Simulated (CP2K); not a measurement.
# CdNH3O (SMILES [NH2][Cd][OH]): PM3, part 2 of 2

CP2K 2026.2.

### 3 The distorted shape, same level

Input file mol.inp:

```
&GLOBAL
   PROJECT_NAME mol
   RUN_TYPE ENERGY
   PRINT_LEVEL MEDIUM
&END

&FORCE_EVAL
   METHOD Quickstep
   &DFT
      ! Quickstep
      &QS
         METHOD PM3
         EPS_DEFAULT 1.0E-10
         &SE
            &COULOMB
               CUTOFF [angstrom] 50
               RC_RANGE [angstrom] 0
            &END
            &EXCHANGE
               CUTOFF [angstrom] 50
               RC_RANGE [angstrom] 0
            &END
         &END
      &END
      ! no periodic images
      &POISSON
         PERIODIC NONE
         POISSON_SOLVER ANALYTIC
      &END
      &SCF
         SCF_GUESS ATOMIC
         EPS_SCF 1.0E-07
         MAX_SCF 100
         ADDED_MOS 8
         &DIAGONALIZATION
            ALGORITHM STANDARD
         &END
         &MIXING
            METHOD DIRECT_P_MIXING
            ALPHA 0.4
         &END
         &SMEAR ON
            METHOD FERMI_DIRAC
            ELECTRONIC_TEMPERATURE [K] 300
         &END
      &END
      &PRINT
         &MOMENTS
            PERIODIC F
            REFERENCE COM
            MAX_MOMENT 1
         &END
         &MO ON
            ENERGIES T
            OCCUPATION_NUMBERS T
            NDIGITS 6
            &EACH
               QS_SCF 0
            &END
            ADD_LAST NUMERIC
         &END
         &HIRSHFELD OFF
         &END
      &END
   &END
   &SUBSYS
      &CELL
         ABC 19.9 18.9 18.7
         PERIODIC NONE
      &END
      &COORD
         SCALED T
         N    0.43203965   0.52798897   0.42867767
         Cd   0.55636990   0.42295971   0.47091163
         O    0.59747744   0.45607611   0.55988061
         H    0.45391452   0.57704029   0.42788195
         H    0.40252256   0.52737521   0.47355628
         H    0.57269251   0.49818352   0.57211805
      &END
   &END
&END
```

Command:

```bash
$ OMP_NUM_THREADS=1 cp2k.psmp -i mol.inp -o mol.out
```

Output:

```text
CP2K| version string:                                       CP2K version 2026.2
 CP2K| Input file name                                                   mol.inp

 GLOBAL| Basis set file name                                           BASIS_SET
 GLOBAL| Potential file name                                           POTENTIAL
 GLOBAL| Coordinate file name                                      __STD_INPUT__
 GLOBAL| Method name                                                        CP2K
 GLOBAL| Project name                                                        mol
 GLOBAL| Run type                                                         ENERGY
 GLOBAL| FFT library                                                       FFTW3
 GLOBAL| Diagonalization library                                       ScaLAPACK
 GLOBAL| Global print level                                               MEDIUM
 GLOBAL| Total number of message passing processes                             1
 GLOBAL| Number of threads for this process                                    1
 GLOBAL| CPU model name                                 Intel(R) Xeon(R) 6975P-C

 CELL| Volume [angstrom^3]:                                          7033.257000
 CELL| Vector a [angstrom]:      19.900     0.000     0.000   |a| =    19.900000
 CELL| Vector b [angstrom]:       0.000    18.900     0.000   |b| =    18.900000
 CELL| Vector c [angstrom]:       0.000     0.000    18.700   |c| =    18.700000
 CELL| Angle (b,c), alpha [degree]:                                    90.000000
 CELL| Angle (a,c), beta  [degree]:                                    90.000000
 CELL| Angle (a,b), gamma [degree]:                                    90.000000
 CELL| Numerically orthorhombic:                                             YES
 CELL| Periodicity                                                          NONE

 GENERATE|  Preliminary Number of Bonds generated:                             0
 GENERATE|  Achieved consistency in connectivity generation.

                                   2008 - 2015

 SEMIEMPIRICAL|                             Coulomb Integral cutoff/taper values
 SEMIEMPIRICAL| Cutoff [a.u.]                                             94.486
 SEMIEMPIRICAL| Taper  [a.u.]                                             94.486
 SEMIEMPIRICAL| Range  [a.u.]                                              0.000

 SEMIEMPIRICAL|                            Exchange Integral cutoff/taper values
 SEMIEMPIRICAL| Cutoff [a.u.]                                             94.486
 SEMIEMPIRICAL| Taper  [a.u.]                                             94.486
 SEMIEMPIRICAL| Range  [a.u.]                                              0.000

 *** WARNING in qs_environment.F:2210 :: More added MOs requested than     ***
 *** available. The full set of unoccupied MOs will be used. Use           ***
 *** 'ADDED_MOS -1' to always use all available MOs and to get rid of this ***
 *** warning.                                                              ***

 ATOMIC KIND INFORMATION

  1. Atomic kind: N                                     Number of atoms:       1

     Orbital Basis Set                                           Nitrogen_STO-6G

       Number of orbital shell sets:                                           2
       Number of orbital shells:                                               2
       Number of primitive Cartesian functions:                               12
       Number of Cartesian basis functions:                                    4
       Number of spherical basis functions:                                    4
       Norm type:                                                              2

     AE Potential information for                                       Nitrogen
       Gaussian exponent of the core charge distribution:               3.555556
       Electronic configuration (s p d ...):                       2   3   0   0

  2. Atomic kind: Cd                                    Number of atoms:       1

     Orbital Basis Set                                            Cadmium_STO-6G

       Number of orbital shell sets:                                           2
       Number of orbital shells:                                               2
       Number of primitive Cartesian functions:                               12
       Number of Cartesian basis functions:                                    4
       Number of spherical basis functions:                                    4
       Norm type:                                                              2

     AE Potential information for                                        Cadmium
       Gaussian exponent of the core charge distribution:               0.913075
       Electronic configuration (s p d ...):                       2   0   0   0

  3. Atomic kind: O                                     Number of atoms:       1

     Orbital Basis Set                                             Oxygen_STO-6G

       Number of orbital shell sets:                                           2
       Number of orbital shells:                                               2
       Number of primitive Cartesian functions:                               12
       Number of Cartesian basis functions:                                    4
       Number of spherical basis functions:                                    4
       Norm type:                                                              2

     AE Potential information for                                         Oxygen
       Gaussian exponent of the core charge distribution:               3.753049
       Electronic configuration (s p d ...):                       2   4   0   0

  4. Atomic kind: H                                     Number of atoms:       3

     Orbital Basis Set                                           Hydrogen_STO-6G

       Number of orbital shell sets:                                           1
       Number of orbital shells:                                               1
       Number of primitive Cartesian functions:                                6
       Number of Cartesian basis functions:                                    1
       Number of spherical basis functions:                                    1
       Norm type:                                                              2

     AE Potential information for                                       Hydrogen
       Gaussian exponent of the core charge distribution:              12.500000
       Electronic configuration (s p d ...):                       1   0   0   0

 MOLECULE KIND INFORMATION

 All atoms are their own molecule, skipping detailed information

 TOTAL NUMBERS AND MAXIMUM NUMBERS

  Total number of            - Atomic kinds:                                   4
                             - Atoms:                                          6
                             - Shell sets:                                     9
                             - Shells:                                         9
                             - Primitive Cartesian functions:                 54
                             - Cartesian basis functions:                     15
                             - Spherical basis functions:                     15

  Maximum angular momentum of the orbital basis functions:                     1

 MODULE QUICKSTEP: ATOMIC COORDINATES IN ANGSTROM

   Atom Kind Element         X             Y             Z       Z(eff)     Mass
      1    1 N     7      8.597589      9.978992      8.016272   5.0000  14.0067
      2    2 Cd   48     11.071761      7.993939      8.806047   2.0000 112.4110
      3    3 O     8     11.889801      8.619838     10.469767   6.0000  15.9994
      4    4 H     1      9.032899     10.906061      8.001392   1.0000   1.0079
      5    4 H     1      8.010199      9.967391      8.855502   1.0000   1.0079
      6    4 H     1     11.396581      9.415669     10.698608   1.0000   1.0079

 SCF PARAMETERS         Density guess:                                    ATOMIC
                        --------------------------------------------------------
                        max_scf:                                             100
                        max_scf_history:                                       0
                        max_diis:                                              4
                        --------------------------------------------------------
                        eps_scf:                                        1.00E-07
                        eps_scf_history:                                0.00E+00
                        eps_diis:                                       1.00E-01
                        eps_eigval:                                     1.00E-05
                        --------------------------------------------------------
                        level_shift [a.u.]:                             0.000000
                        added MOs                                         7    0
                        --------------------------------------------------------
                        Mixing method:                           DIRECT_P_MIXING
                        --------------------------------------------------------
                        Smear method:                                FERMI_DIRAC
                        Electronic temperature [K]:                        300.0
                        Electronic temperature [a.u.]:                  9.50E-04
                        Accuracy threshold:                             1.00E-10
                        --------------------------------------------------------
                        No outer SCF

 PW_GRID| Information for grid number                                          1
 PW_GRID| Cutoff [a.u.]                                                      1.0
 PW_GRID| spherical cutoff:                                                   NO
 PW_GRID|   Bounds   1             -9       8                Points:          18
 PW_GRID|   Bounds   2             -9       8                Points:          18
 PW_GRID|   Bounds   3             -7       7                Points:          15
 PW_GRID| Volume element (a.u.^3)   9.766         Volume (a.u.^3)     47462.7714
 PW_GRID| Grid span                                                    FULLSPACE

 POISSON| Solver                                                        ANALYTIC
 POISSON| Periodicity                                                       NONE

 Extrapolation method: initial_guess

 Number of electrons:                                                         16
 Number of occupied orbitals:                                                  8
 Number of molecular orbitals:                                                15

 Number of orbital functions:                                                 15
 Number of independent orbital functions:                                     15

 SCF WAVEFUNCTION OPTIMIZATION

  Step     Update method      Time    Convergence         Total energy    Change
  ------------------------------------------------------------------------------
     1 P_Mix/Diag. 0.40E+00    0.0     0.86133956       -14.8121378695 -1.48E+01
     2 P_Mix/Diag. 0.40E+00    0.0     0.51722057       -16.3256007547 -1.51E+00
     3 P_Mix/Diag. 0.40E+00    0.0     0.30882500       -17.3486449582 -1.02E+00
     4 P_Mix/Diag. 0.40E+00    0.0     0.22005177       -18.0114100929 -6.63E-01
     5 P_Mix/Diag. 0.40E+00    0.0     0.20507220       -18.4307450302 -4.19E-01
     6 P_Mix/Diag. 0.40E+00    0.0     0.17557191       -18.6920475414 -2.61E-01
     7 P_Mix/Diag. 0.40E+00    0.0     0.13990507       -18.8532282779 -1.61E-01
     8 P_Mix/Diag. 0.40E+00    0.0     0.10759192       -18.9519812469 -9.88E-02
     9 P_Mix/Diag. 0.40E+00    0.0     0.08118353       -19.0122138047 -6.02E-02
    10 DIIS/Diag.  0.37E-02    0.0     0.09431227       -19.0488402953 -3.66E-02
    11 DIIS/Diag.  0.57E-03    0.0     0.00098393       -19.1051676961 -5.63E-02
    12 DIIS/Diag.  0.81E-03    0.0     0.00079909       -19.1051651616  2.53E-06
    13 DIIS/Diag.  0.73E-03    0.0     0.00219901       -19.1051669961 -1.83E-06
    14 DIIS/Diag.  0.16E-03    0.0     0.00068484       -19.1051720228 -5.03E-06
    15 DIIS/Diag.  0.73E-04    0.0     0.00031248       -19.1051725126 -4.90E-07
    16 DIIS/Diag.  0.40E-04    0.0     0.00024878       -19.1051726080 -9.54E-08
    17 DIIS/Diag.  0.85E-05    0.0     0.00006789       -19.1051726389 -3.10E-08
    18 DIIS/Diag.  0.28E-05    0.0     0.00001510       -19.1051726409 -1.98E-09
    19 DIIS/Diag.  0.80E-06    0.0     0.00000349       -19.1051726411 -1.45E-10
    20 DIIS/Diag.  0.19E-06    0.0     0.00000078       -19.1051726411 -1.00E-11
    21 DIIS/Diag.  0.89E-07    0.0     0.00000047       -19.1051726411 -5.93E-13
    22 DIIS/Diag.  0.31E-07    0.0     0.00000006       -19.1051726411 -1.31E-13

  *** SCF run converged in    22 steps ***

  Core-core repulsion energy [eV]:                            489.01207166955976
  Core Hamiltonian energy [eV]:                              -874.05744224191869
  Two-electron integral energy [eV]:                         -269.66563161911853
  Electronic energy [eV]:                                   -1008.89025805147810
  Electronic entropic energy:                                  -0.00000000000000
  Fermi energy:                                                -0.09332271602462

  Total energy [eV]:                                         -519.87818638191823

  Atomic reference energy [eV]:                               524.04577678427097
  Heat of formation [kcal/mol]:                                96.10692543175368

 MO| EIGENVALUES AND OCCUPATION NUMBERS
 MO|
 MO|  Index      Eigenvalue [a.u.]        Eigenvalue [eV]             Occupation
 MO|      1              -1.231388             -33.507779               2.000000
 MO|      2              -0.891935             -24.270791               2.000000
 MO|      3              -0.528331             -14.376608               2.000000
 MO|      4              -0.474321             -12.906928               2.000000
 MO|      5              -0.420319             -11.437466               2.000000
 MO|      6              -0.390441             -10.624427               2.000000
 MO|      7              -0.331970              -9.033372               2.000000
 MO|      8              -0.246613              -6.710677               2.000000
 MO|      9              -0.060397              -1.643477               0.000000
 MO|     10               0.211863               5.765073               0.000000
 MO|     11               0.233969               6.366628               0.000000
 MO|     12               0.256461               6.978657               0.000000
 MO|     13               0.767575              20.886787               0.000000
 MO|     14               0.771959              21.006079               0.000000
 MO|     15               0.811065              22.070200               0.000000
 MO| Sum:                                                              16.000000
 MO| E(Fermi):           -0.093323 a.u.         -2.539440 eV
 MO| Band gap:            0.186216 a.u.          5.067199 eV

 POPULATION ANALYSIS

  # Atom   Element   Kind        Atomic population                    Net charge
       1      N         1                 5.531923                     -0.531923
       2      Cd        2                 0.896565                      1.103435
       3      O         3                 6.758584                     -0.758584
       4      H         4                 0.987567                      0.012433
       5      H         4                 0.987526                      0.012474
       6      H         4                 0.837834                      0.162166
 # Total charge                          16.000000                      0.000000

 SE_DIPOLE| Dipole type                                             non-periodic
 SE_DIPOLE| Moment [a.u.]          -1.09284667       1.85782805       0.74902019
 SE_DIPOLE| Moment [Debye]         -2.77773891       4.72212745       1.90381925
 SE_DIPOLE| Derivative [a.u.]       0.00000000       0.00000000       0.00000000

 ENERGY| Total FORCE_EVAL ( QS ) energy [hartree]            -19.105172641069448

 MEMORY| Estimated peak process memory [MiB]                                 187

 -------------------------------------------------------------------------------
 ----                             MULTIGRID INFO                            ----
 -------------------------------------------------------------------------------
 total grid count     :          1806              cutoff [a.u.]            1.00

 -------------------------------------------------------------------------------
 -                                                                             -
 -                                T I M I N G                                  -
 -                                                                             -
 -------------------------------------------------------------------------------
 SUBROUTINE                       CALLS  ASD         SELF TIME        TOTAL TIME
                                MAXIMUM       AVERAGE  MAXIMUM  AVERAGE  MAXIMUM
 CP2K                                 1  1.0    0.003    0.003    0.030    0.030
 qs_energies                          1  2.0    0.000    0.000    0.023    0.023
 scf_env_do_scf                       1  3.0    0.000    0.000    0.022    0.022
 scf_env_do_scf_inner_loop           22  4.0    0.001    0.001    0.022    0.022
 qs_scf_new_mos                      22  5.0    0.000    0.000    0.016    0.016
 calculate_dm_sparse                 22  6.0    0.000    0.000    0.009    0.009
 cp_dbcsr_plus_fm_fm_t               22  7.0    0.000    0.000    0.009    0.009
 dbcsr_multiply_generic              22  8.0    0.000    0.000    0.007    0.007
 make_m2s                            44  9.0    0.000    0.000    0.004    0.004
 qs_ks_update_qs_env                 22  5.0    0.000    0.000    0.004    0.004
 rebuild_ks_matrix                   22  6.0    0.000    0.000    0.004    0.004
 build_se_fock_matrix                22  7.0    0.000    0.000    0.004    0.004
 qs_init_subsys                       1  2.0    0.000    0.000    0.003    0.003
 build_fock_matrix_coulomb           22  8.0    0.001    0.001    0.003    0.003
 dbcsr_complete_redistribute         66  8.3    0.001    0.001    0.003    0.003
 -------------------------------------------------------------------------------

 -------------------------------------------------------------------------------
```

Wall time 0.88 s (1 thread of Intel Xeon 6975P-C (Granite Rapids), shared host); peak memory 0.19 GiB.

### 4 Summary of results

What follows sums up all 2 parts.

At PM3:

| quantity | value |
| --- | --- |
| first shape: total energy | -19.18811 Eh |
| first shape: dipole moment | 5.17 D |
| first shape: HOMO energy | -8.38 eV |
| first shape: LUMO energy | 0.29 eV |
| first shape: HOMO–LUMO gap | 8.67 eV |
| first shape: heat of formation | 44.1 kcal/mol |
| distorted shape: total energy | -19.10517 Eh |
| distorted shape: dipole moment | 5.80 D |
| distorted shape: HOMO energy | -6.71 eV |
| distorted shape: LUMO energy | -1.64 eV |
| distorted shape: HOMO–LUMO gap | 5.07 eV |
| distorted shape: heat of formation | 96.1 kcal/mol |
| energy change with the N1–Cd2 bond stretched from 2.043 to 3.269 Å | 2.257 eV |

**Reading.** One bond (distorted shape) is far stretched, which a spin-restricted single reference describes badly. With the N1–Cd2 bond stretched from 2.043 to 3.269 Å the energy rises by 2.26 eV (52 kcal/mol). The first shape isn't relaxed at this level, so the change isn't measured from a minimum. A restricted reference can't describe the breaking bond well at this length.
